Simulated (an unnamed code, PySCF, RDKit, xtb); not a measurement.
**C2HKLi+: from the formula to a structure**

Task: start from the formula C2HKLi+ (charge +1), draw up candidate structures, narrow them down in stages, and characterise the one that lies lowest at 298.15 K.

Plan: many cheap relaxations first (GFN2-xTB), then density-functional screening, relaxation at B3LYP-D3(BJ)/def2-SVP, vibrations and a final energy. The numbers are computed, not measured.

6 further runs of the same task are left out: 6 set aside as unsound or not needed.

## (1) Possible bonding patterns

All bonding patterns within simple valence rules are listed by program: one Lewis structure each, at most two rings and one unusual centre or charged pair. O–O, O–halogen and N–halogen bonds and N–N–N chains are not drawn. That gives 5 candidates.

```
label              SMILES     spin
 c059  [Li]/[C+]=[CH]/[K]  singlet
 c590  [Li]/[CH]=[C+]/[K]  singlet
 c709  [Li]/[C+]=[CH]\[K]  singlet
 c761  [Li][C](=[CH+])[K]  singlet
 c997  [Li]/[CH]=[C+]\[K]  singlet
```

Candidates are built by distance geometry, with a force field where one applies, in up to four conformers (letters a to d). 6 starts with atoms placed at random are added, to find patterns that the rules miss.

## (2) First filter: tight binding

All 11 starts are relaxed the same way. One of them, c974 (atoms placed at random), in full:

The input, start.xyz:

```xyz
5
c974
C      0.193260     0.193690     1.773210
C     -1.192910     1.289530     1.005870
K      1.284410    -0.251410    -1.601740
Li    -0.933350     1.428740    -0.869100
H      1.086300     1.488600     0.621520
```

Command:

```sh
$ xtb start.xyz --gfn 2 --opt --chrg 1
```

Log, cut to the lines that bear on the results:

```text
* xtb version 6.7.1
[...]
          :  # basis functions                  17          :
[...]
          :  # electrons                        10          :
[...]
          :  Hamiltonian                  GFN2-xTB          :
[...]
          :  net charge                          1          :
          :  unpaired electrons                  0          :
[...]
   *** convergence criteria satisfied after 21 iterations ***
[...]
   *** GEOMETRY OPTIMIZATION CONVERGED AFTER 30 ITERATIONS ***
[...]
   *** convergence criteria satisfied after 3 iterations ***
[...]
         ::                     SUMMARY                     ::
         :::::::::::::::::::::::::::::::::::::::::::::::::::::
         :: total energy              -4.836705547243 Eh    ::
         :: gradient norm              0.000664197056 Eh/a0 ::
         :: HOMO-LUMO gap              2.768378436130 eV    ::
         ::.................................................::
         :: SCC energy                -4.969454418676 Eh    ::
         :: -> isotropic ES            0.137606255112 Eh    ::
         :: -> anisotropic ES         -0.000890756639 Eh    ::
         :: -> anisotropic XC          0.004197764276 Eh    ::
         :: -> dispersion             -0.001651338490 Eh    ::
         :: repulsion energy           0.132748871433 Eh    ::
         :: add. restraining           0.000000000000 Eh    ::
         :: total charge               1.000000000000 e     ::
         :::::::::::::::::::::::::::::::::::::::::::::::::::::
[...]
         5        2.0000           -0.5284106             -14.3788 (HOMO)
         6                         -0.4266745             -11.6104 (LUMO)
[...]
     #   Z          covCN         q      C6AA      α(0)
     1   6          2.700    -0.098    30.445     9.031
     2   6          2.485    -0.265    35.529     9.733
     3  19          1.605     0.718   153.449    39.249
     4   3          1.039     0.540    33.970    17.714
     5   1          0.928     0.106     1.733     2.059
[...]
     #   Z sym  total        # sym  WBO       # sym  WBO       # sym  WBO
 ---------------------------------------------------------------------------
     1   6      3.968 --     2      2.831     5      0.908     3      0.121
                             4      0.108
     2   6      3.730 --     1      2.831     4      0.601     3      0.287
     3  19      0.498 --     2      0.287     1      0.121
     4   3      0.778 --     2      0.601     1      0.108
     5   1      0.989 --     1      0.908
 ---------------------------------------------------------------------------
[...]
molecular dipole:
                 x           y           z       tot (Debye)
 q only:        0.062       0.530      -1.936
   full:       -0.230       0.684      -1.969       5.331
molecular quadrupole (traceless):
[...]
          | TOTAL ENERGY               -4.836705547243 Eh   |
          | GRADIENT NORM               0.000664197056 Eh/α |
          | HOMO-LUMO GAP               2.768378436130 eV   |
           -------------------------------------------------
[...]
```

## (3) The minima found

11 of the 11 relaxations converged; 10 ended on a minimum already found. 1 distinct structure remains:

```
label             start        SMILES after     spin  energy (kcal/mol)           note
c059a  drawn and random  [Li][C]1[CH][K]1 ‡  singlet                0.0  bonds changed
```

‡ marks the bonded skeleton alone, with all bonds drawn single: no Lewis structure was assigned that passes a check against the bond lengths.

## (4) Single points on the low minima

A choice of the minima (the low ones first, few conformers of a pattern, up to a cap) and the lowest that fell apart get a single point at r2SCAN-D4/def2-SVP on the tight-binding geometry, and one at HF/STO-3G for comparison. The lowest singlets are also tried as triplets at the same geometry (label ending in t). The first, c059a:

The input, input.yaml:

```yaml
crystal:
  periodic: [false, false, false]
  atoms:
    - symbol: C
      position_ang: [2.344922, -0.643003, -1.594269]
    - symbol: C
      position_ang: [3.388338, -1.206978, -1.343758]
    - symbol: K
      position_ang: [1.067192, -2.938815, -1.374907]
    - symbol: Li
      position_ang: [1.992617, 1.211467, -1.971192]
    - symbol: H
      position_ang: [4.348009, -1.618709, -1.131602]
basis:
  gaussian:
    orbitals: def2-SVP
total_charge: 1
magnetization:
  spin_polarized: false
hamiltonian:
  xc: {name: r2SCAN}
  dispersion: d4
scf:
  lower_state_search: off
```

Command:

```sh
$ dft run input.yaml --threads 1 --pin off --max-ram 2610MiB --events-out events.jsonl --progress --plain --runs-dir runs
```

Log, cut to the lines that bear on the results:

```text
Warning: RAYON_NUM_THREADS=1 ignored (pool sized by the plan → 1); use --threads N
Functional definition: r2SCAN
  name "r2SCAN"
[...]
786 factors; their error is unknown
[...]
mean field -18607.78064597 eV, -683.8233259327 hartree, gradient 8.6e-7 eV, S^2 0.000000; 0 other end points of the search recorded, 0 dependent functions left out
reference -18607.78067389 eV, -683.8233269587 hartree; 17, 17 occupied and 49, 49 virtual orbitals, 786 factors
Total energy: -18607.79533520 eV, -683.8238657521 hartree
Checks for a lower state left out: stability, starts, cluster_reference, orbital_swaps, neighbouring_geometries, increment
```

Run time: 3.6 s. Hardware: 1 thread of Arm Neoverse N1, shared host.

Relative energies in kcal/mol, each column from its lowest structure that stays in one piece:

```
 label              SMILES     spin  GFN2-xTB  HF/STO-3G  r2SCAN-D4/def2-SVP
 c059a  [Li][C]1[CH][K]1 ‡  singlet       0.0        0.0                 0.0
c059at  [Li][C]1[CH][K]1 ‡  triplet         –          –               122.6
```

‡ marks the bonded skeleton alone, with all bonds drawn single: no Lewis structure was assigned that passes a check against the bond lengths.

## (5) Relaxing the best candidates

2 candidates are relaxed at B3LYP-D3(BJ)/def2-SVP (chosen among the lowest in one piece, with other spins of them). The first, c059a:

The input, input.yaml:

```yaml
crystal:
  periodic: [false, false, false]
  atoms:
    - {symbol: C, position_ang: [2.344922, -0.643003, -1.594269]}
    - {symbol: C, position_ang: [3.388338, -1.206978, -1.343758]}
    - {symbol: K, position_ang: [1.067192, -2.938815, -1.374907]}
    - {symbol: Li, position_ang: [1.992617, 1.211467, -1.971192]}
    - {symbol: H, position_ang: [4.348009, -1.618709, -1.131602]}
basis:
  gaussian: {orbitals: def2-SVP}
total_charge: 1
hamiltonian: {xc: {name: B3LYP}, dispersion: d3bj}
scf: {lower_state_search: off}
relax: {f_tol: 0.003}
```

Command:

```sh
$ dft run input.yaml --threads 1 --pin off --max-ram 2610MiB --events-out events.jsonl --progress --plain --runs-dir runs
```

Log, cut to the lines that bear on the results:

```text
Warning: RAYON_NUM_THREADS=1 ignored (pool sized by the plan → 1); use --threads N
[...]
Functional definition: B3LYP
  name "B3LYP"
[...]
778 factors; integrals over basis functions are off by at most 2.9e-4 eV
[...]
mean field -18610.72397336 eV, -683.9314912190 hartree, gradient 2.1e-6 eV, S^2 0.000000; 0 other end points of the search recorded, 0 dependent functions left out
[...]
reference -18610.72429434 eV, -683.9315030151 hartree; 17, 17 occupied and 49, 49 virtual orbitals, 778 factors
relax step   1: F+E_penalty+E_count = -18610.91168694 eV  Δ(F+E_penalty+E_count) = +0.000e0 eV  max|allowed force component| = 1.773e0 eV/Å  Δτ_max = 0.0000 Å  (14 SCF iters, accepted)
[...]
relax step   4: F+E_penalty+E_count = -18610.99111899 eV  Δ(F+E_penalty+E_count) = -2.374e-3 eV  max|allowed force component| = 6.034e-2 eV/Å  Δτ_max = 0.0337 Å  (18 SCF iters, accepted)
[...]
relax step  11: F+E_penalty+E_count = -18610.99297293 eV  Δ(F+E_penalty+E_count) = +6.242e-7 eV  max|allowed force component| = 1.325e-2 eV/Å  Δτ_max = 0.0007 Å  (12 SCF iters, rejected (line search))
[...]
relax step  12: F+E_penalty+E_count = -18610.99297421 eV  Δ(F+E_penalty+E_count) = -6.535e-7 eV  max|allowed force component| = 3.662e-4 eV/Å  Δτ_max = 0.0003 Å  (8 SCF iters, accepted)
Total energy: -18610.99331901 eV, -683.9413894892 hartree
Atom 0 at     2.423295    -0.574977    -1.594624 Å, force    -0.000050     0.000094     0.000046 eV/Å
Atom 1 at     3.462990    -1.190588    -1.335533 Å, force     0.000337    -0.000180     0.000082 eV/Å
Atom 2 at     0.987090    -2.972978    -1.380604 Å, force    -0.000242    -0.000286    -0.000001 eV/Å
Atom 3 at     1.877204     1.237722    -1.992724 Å, force     0.000176     0.000006    -0.000009 eV/Å
Atom 4 at     4.390500    -1.695217    -1.112244 Å, force    -0.000220     0.000366    -0.000118 eV/Å
Dipole moment:    -0.811001     0.475683    -0.201163 e Å
Checks for a lower state left out: stability, starts, cluster_reference, orbital_swaps, neighbouring_geometries, increment
```

It took 40 s on 1 thread of Arm Neoverse N1, shared host.

Energy change by step (eV): 0.0000, -0.0721, -0.0771, -0.0794, -0.0805, -0.0811, -0.0812, -0.0813, -0.0813, -0.0813, -0.0813, -0.0813.

After the run. Bond lengths: C1–C2 1.236 Å, C1–K3 2.803 Å, C1–Li4 1.935 Å, C2–H5 1.079 Å. Angles: C2–C1–K3 89.4°, C2–C1–Li4 138.4°, K3–C1–Li4 132.3°, C1–C2–H5 178.0°.

## (6) The relaxed candidates

```
 label     spin  r2SCAN-D4/def2-SVP (kcal/mol)  B3LYP-D3(BJ)/def2-SVP, relaxed (kcal/mol)     time
 c059a  singlet                            0.0                                        0.0     40 s
c059at  triplet                          122.6                                       88.3  3.2 min
```

c059a: Bond lengths: C1–C2 1.236 Å, C1–K3 2.803 Å, C1–Li4 1.935 Å, C2–H5 1.079 Å. Angles: C2–C1–K3 89.4°, C2–C1–Li4 138.4°, K3–C1–Li4 132.3°, C1–C2–H5 178.0°.

c059at: Bond lengths: C1–C2 1.361 Å, C1–K3 2.943 Å, C2–K3 2.804 Å, C1–Li4 1.958 Å, C2–H5 1.111 Å. Angles: C1–C2–K3 82.1°, C2–C1–K3 70.7°, C2–C1–Li4 147.0°, K3–C1–Li4 140.1°, C1–K3–C2 27.3°, C1–C2–H5 126.4°, K3–C2–H5 143.9°.

## (7) Harmonic analysis of the finalists

The lowest few in one piece go on as finalists. Harmonic vibrations at B3LYP-D3(BJ)/def2-SVP test each finalist and give the zero-point energy and the thermal terms. The first, c059a:

The input, input.yaml:

```yaml
basis:
  gaussian: {orbitals: def2-SVP}
crystal:
  periodic: [false, false, false]
  atoms:
    - {symbol: C, position_ang: [2.423295, -0.574977, -1.594624]}
    - {symbol: C, position_ang: [3.462990, -1.190588, -1.335533]}
    - {symbol: K, position_ang: [0.987090, -2.972978, -1.380604]}
    - {symbol: Li, position_ang: [1.877204, 1.237722, -1.992724]}
    - {symbol: H, position_ang: [4.390500, -1.695217, -1.112244]}
total_charge: 1
hamiltonian: {xc: {name: B3LYP}, dispersion: d3bj}
scf: {lower_state_search: off}
phonons: {}
```

Command:

```sh
$ dft run input.yaml --threads 1 --pin off --max-ram 2610MiB --events-out events.jsonl --progress --plain --runs-dir runs
```

Log, cut to the lines that bear on the results:

```text
Warning: RAYON_NUM_THREADS=1 ignored (pool sized by the plan → 1); use --threads N
Functional definition: B3LYP
  name "B3LYP"
[...]
780 factors; integrals over basis functions are off by at most 2.4e-4 eV
[...]
mean field -18610.80930355 eV, -683.9346270458 hartree, gradient 1.5e-6 eV, S^2 0.000000; 0 other end points of the search recorded, 0 dependent functions left out
[...]
reference -18610.80964834 eV, -683.9346397166 hartree; 17, 17 occupied and 49, 49 virtual orbitals, 780 factors
[...]
780 factors; integrals over basis functions are off by at most 2.3e-4 eV
mean field -18610.80909234 eV, -683.9346192839 hartree, gradient 1.7e-6 eV, S^2 0.000000; 0 other end points of the search recorded, 0 dependent functions left out
[...]
reference -18610.80943716 eV, -683.9346319561 hartree; 17, 17 occupied and 49, 49 virtual orbitals, 780 factors
[...]
780 factors; integrals over basis functions are off by at most 2.4e-4 eV
[...]
mean field -18610.80928982 eV, -683.9346265412 hartree, gradient 2.0e-6 eV, S^2 0.000000; 0 other end points of the search recorded, 0 dependent functions left out
[...]
reference -18610.80963459 eV, -683.9346392115 hartree; 17, 17 occupied and 49, 49 virtual orbitals, 780 factors
Total energy: -18610.99331660 eV, -683.9413894008 hartree
Atom 0 at     2.423295    -0.574977    -1.594624 Å, force    -0.000053     0.000076     0.000048 eV/Å
Atom 1 at     3.462990    -1.190588    -1.335533 Å, force     0.000306    -0.000145     0.000072 eV/Å
Atom 2 at     0.987090    -2.972978    -1.380604 Å, force    -0.000236    -0.000282    -0.000000 eV/Å
Atom 3 at     1.877204     1.237722    -1.992724 Å, force     0.000195    -0.000009    -0.000004 eV/Å
Atom 4 at     4.390500    -1.695217    -1.112244 Å, force    -0.000212     0.000360    -0.000116 eV/Å
Dipole moment:    -0.811001     0.475682    -0.201163 e Å
Vibrations: 111.95 115.88 178.61 215.00 624.90 715.24 775.68 2000.14 3402.96 cm⁻¹, zero-point energy 0.504639 eV
Checks for a lower state left out: stability, starts, cluster_reference, orbital_swaps, neighbouring_geometries, increment
```

Wall time 84 s (1 thread of Arm Neoverse N1, shared host).

## (8) Thermal terms of the finalists

At 298.15 K and 1 atm, ideal gas, rigid rotor and harmonic oscillator:

```
 label              SMILES     spin  point group  lowest mode (cm⁻¹)  zero-point (kcal/mol)  G − E (kcal/mol)
 c059a  [Li][C]1[CH][K]1 ‡  singlet           Cs                 112                   11.6              -6.8
c059at  [Li][C]1[CH][K]1 ‡  triplet           C1                  99                   10.2              -9.2
```

Chiral structures get −RT ln 2 for their mirror image.

‡ marks the bonded skeleton alone, with all bonds drawn single: no Lewis structure was assigned that passes a check against the bond lengths.

## (9) Last filter: a higher level

Single points at CCSD(T)/def2-TZVPP on the refined geometries decide the order.

c059a, CCSD(T)/def2-TZVPP:

Changes to input.yaml since step 7:

```diff
@@ -1,3 +1 @@
-basis:
-  gaussian: {orbitals: def2-SVP}
 crystal:
@@ -10,5 +8,8 @@
     - {symbol: H, position_ang: [4.390500, -1.695217, -1.112244]}
+basis:
+  gaussian:
+    orbitals: def2-TZVPP
 total_charge: 1
-hamiltonian: {xc: {name: B3LYP}, dispersion: d3bj}
-scf: {lower_state_search: off}
-phonons: {}
+correlation:
+  method: ccsd_t
+  frozen_orbitals: {H: 0, K: 5, C: 1, Li: 0}
```

Command:

```sh
$ dft run input.yaml --threads 1 --pin off --max-ram 2610MiB --events-out events.jsonl --progress --plain --runs-dir runs
```

Log, cut to the lines that bear on the results:

```text
Warning: RAYON_NUM_THREADS=1 ignored (pool sized by the plan → 1); use --threads N
Functional definition: HF
  name "HF"
[...]
933 factors; integrals over basis functions are off by at most 1.0e-3 eV
[...]
mean field -18579.33471727 eV, -682.7779573342 hartree, gradient 2.8e-6 eV, S^2 0.000000; 0 other end points of the search recorded, 0 dependent functions left out
7 core orbitals not correlated: weight in the atoms' cores, before any rotation towards them, 1.000 or more for the frozen orbitals, at most 0.000 for the correlated occupied ones
reference -18579.33471727 eV, -682.7779573342 hartree; 10, 10 occupied and 111, 111 virtual orbitals, 933 factors
second order -13.58651383 eV of doubles, -0.00000000 eV of singles
cycle   1  -13.83369737 eV  change   -2.5e-1 eV  update   8.0e-2
[...]
cycle   9  -14.22705162 eV  change    7.0e-6 eV  update   1.5e-5
perturbative correction -0.55142102 eV, -0.0202643487 hartree
Total energy: -18594.11318991 eV, -683.3210561865 hartree
```

It took 29 s on 1 thread of Arm Neoverse N1, shared host; peak memory 0.66 GiB.

## (10) c059at at CCSD(T)/def2-TZVPP

The input, input.yaml:

```yaml
crystal:
  periodic: [false, false, false]
  atoms:
    - {symbol: C, position_ang: [2.420571, -0.555800, -1.754178]}
    - {symbol: C, position_ang: [3.325387, -1.527156, -1.452161]}
    - {symbol: K, position_ang: [1.008614, -3.101150, -1.316722]}
    - {symbol: Li, position_ang: [2.052653, 1.363219, -1.879939]}
    - {symbol: H, position_ang: [4.333854, -1.375152, -1.012728]}
basis:
  gaussian:
    orbitals: def2-TZVPP
magnetization:
  spin_polarized: true
  initial_magnetization: 2
correlation:
  method: ccsd_t
  frozen_orbitals: {H: 0, K: 5, C: 1, Li: 0}
scf:
  omitted_lower_state_checks: [cluster_reference]
total_charge: 1
```

Command:

```sh
$ dft run input.yaml --threads 1 --pin off --max-ram 2610MiB --events-out events.jsonl --progress --plain --runs-dir runs
```

Log, cut to the lines that bear on the results:

```text
Warning: RAYON_NUM_THREADS=1 ignored (pool sized by the plan → 1); use --threads N
Functional definition: HF
  name "HF"
[...]
937 factors; integrals over basis functions are off by at most 9.9e-4 eV
[...]
mean field -18576.29782102 eV, -682.6663534555 hartree, gradient 1.6e-6 eV, S^2 2.076043; 10 other end points of the search recorded, 0 dependent functions left out
7 core orbitals not correlated: weight in the atoms' cores, before any rotation towards them, 1.000 or more for the frozen orbitals, at most 0.000 for the correlated occupied ones
reference -18576.29782102 eV, -682.6663534555 hartree; 11, 9 occupied and 110, 112 virtual orbitals, 937 factors
second order -12.08500741 eV of doubles, -0.00000000 eV of singles
cycle   1  -12.83417615 eV  change   -7.5e-1 eV  update   8.2e-2
[...]
cycle  20  -13.30463797 eV  change   -3.7e-6 eV  update   2.2e-5
perturbative correction -0.46218531 eV, -0.0169849968 hartree
Total energy: -18590.06464430 eV, -683.1722748796 hartree
Checks for a lower state left out: cluster_reference
```

It took 3.2 min on 1 thread of Arm Neoverse N1, shared host; peak memory 1.5 GiB.

## (11) Free energies and the winner

Energies in kcal/mol from c059a; G adds the thermal terms to the CCSD(T)/def2-TZVPP energy. The columns left of the relaxed level are at the tight-binding geometries.

```
 label              SMILES     spin  r2SCAN-D4/def2-SVP  B3LYP-D3(BJ)/def2-SVP  HF/def2-TZVPP  MP2/def2-TZVPP  CCSD(T)/def2-TZVPP     G  share at equilibrium     T1
 c059a  [Li][C]1[CH][K]1 ‡  singlet                 0.0                    0.0            0.0             0.0                 0.0   0.0               100.0 %  0.010
c059at  [Li][C]1[CH][K]1 ‡  triplet               122.6                   88.3           70.0           104.7                93.4  91.0               < 0.1 %  0.030
```

‡ marks the bonded skeleton alone, with all bonds drawn single: no Lewis structure was assigned that passes a check against the bond lengths.

Bond lengths: C1–C2 1.236 Å, C1–K3 2.803 Å, C1–Li4 1.935 Å, C2–H5 1.079 Å. Angles: C2–C1–K3 89.4°, C2–C1–Li4 138.4°, K3–C1–Li4 132.3°, C1–C2–H5 178.0°.

```xyz
5

C     2.4233   -0.5750   -1.5946
C     3.4630   -1.1906   -1.3355
K     0.9871   -2.9730   -1.3806
Li    1.8772    1.2377   -1.9927
H     4.3905   -1.6952   -1.1122
```

‡ marks the bonded skeleton alone, with all bonds drawn single: no Lewis structure was assigned that passes a check against the bond lengths.

## (12) Density, orbitals and dipole (PBE0/def2-TZVPD)

The input, input.yaml:

```yaml
crystal:
  periodic: [false, false, false]
  atoms:
    - {symbol: C, position_ang: [2.423295, -0.574977, -1.594624]}
    - {symbol: C, position_ang: [3.462990, -1.190588, -1.335533]}
    - {symbol: K, position_ang: [0.987090, -2.972978, -1.380604]}
    - {symbol: Li, position_ang: [1.877204, 1.237722, -1.992724]}
    - {symbol: H, position_ang: [4.390500, -1.695217, -1.112244]}
basis:
  gaussian:
    orbitals: def2-TZVPD
total_charge: 1
magnetization:
  spin_polarized: false
hamiltonian:
  xc: pbe0
output:
  forces: true
  orbitals: {seedname: orbitals}
```

Command:

```sh
$ dft run input.yaml --threads 1 --pin off --max-ram 2610MiB --events-out events.jsonl --progress --plain --runs-dir runs
```

Log, cut to the lines that bear on the results:

```text
Warning: RAYON_NUM_THREADS=1 ignored (pool sized by the plan → 1); use --threads N
Functional definition: PBE0
  name "PBE0"
[...]
939 factors; their error is unknown
[...]
mean field -18606.95297630 eV, -683.7929096334 hartree, gradient 1.8e-5 eV, S^2 0.000000; 0 other end points of the search recorded, 0 dependent functions left out
[...]
reference -18606.95302085 eV, -683.7929112707 hartree; 17, 17 occupied and 119, 119 virtual orbitals, 939 factors
Total energy: -18606.95302085 eV, -683.7929112707 hartree
Atom 0 at     2.423295    -0.574977    -1.594624 Å, force     0.870175    -0.547091     0.222511 eV/Å
Atom 1 at     3.462990    -1.190588    -1.335533 Å, force    -0.625990     0.364341    -0.154877 eV/Å
Atom 2 at     0.987090    -2.972978    -1.380604 Å, force     0.023149     0.004587     0.002533 eV/Å
Atom 3 at     1.877204     1.237722    -1.992724 Å, force    -0.001292     0.038656    -0.007020 eV/Å
Atom 4 at     4.390500    -1.695217    -1.112244 Å, force    -0.266042     0.139506    -0.063147 eV/Å
Dipole moment:    -0.810813     0.497704    -0.205016 e Å
```

It took 8.4 s on 1 thread of Arm Neoverse N1, shared host.

[end of part 1 of 2]
